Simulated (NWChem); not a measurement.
# norbornene (C₇H₁₀); SMILES C1[C@H]2C[C@@H](C=1)CC2

```xyz
17

C     -0.5168     1.2733    -0.6762
C     -0.5168     1.2733     0.6762
C      0.3252     0.0892     1.1286
C     -0.5103    -1.1916     0.7788
C     -0.5103    -1.1916    -0.7788
C      0.3252     0.0892    -1.1286
C      1.3824     0.0513     0.0000
H     -1.1122     1.9137    -1.3433
H     -1.1122     1.9137     1.3433
H      0.6957     0.1191     2.1706
H     -1.5269    -1.1503     1.2161
H     -0.0122    -2.0966     1.1827
H     -1.5269    -1.1503    -1.2161
H     -0.0122    -2.0966    -1.1827
H      0.6957     0.1191    -2.1706
H      2.0417     0.9417     0.0000
H      1.9982    -0.8728     0.0000
```
Atoms are numbered in this order, from 1.

Program: NWChem. Pople sets run with spherical d functions. The geometry was optimised at PBE-D3(BJ)/def2-SVP. No frequency run checked for a minimum. Total energies compare along this basis series because the functional is fixed.

```
level           basis functions  energy (Ha)  highest occupied level (eV)  orbital gap (eV)  dipole (D)  relative time
--------------  ---------------  -----------  ---------------------------  ----------------  ----------  -------------
B3LYP/STO-3G                 45    -269.4617                        -4.69              8.03        0.29              1
B3LYP/3-21G                  83    -271.2511                        -6.30              7.03        0.31              1
B3LYP/6-31G*                118    -272.7214                        -6.25              6.87        0.24              4
B3LYP/6-31+G*               146    -272.7303                        -6.51              6.52        0.38              6
B3LYP/6-311G**              186    -272.7960                        -6.51              6.74        0.29              7
```

Times are rough ratios from one shared machine.
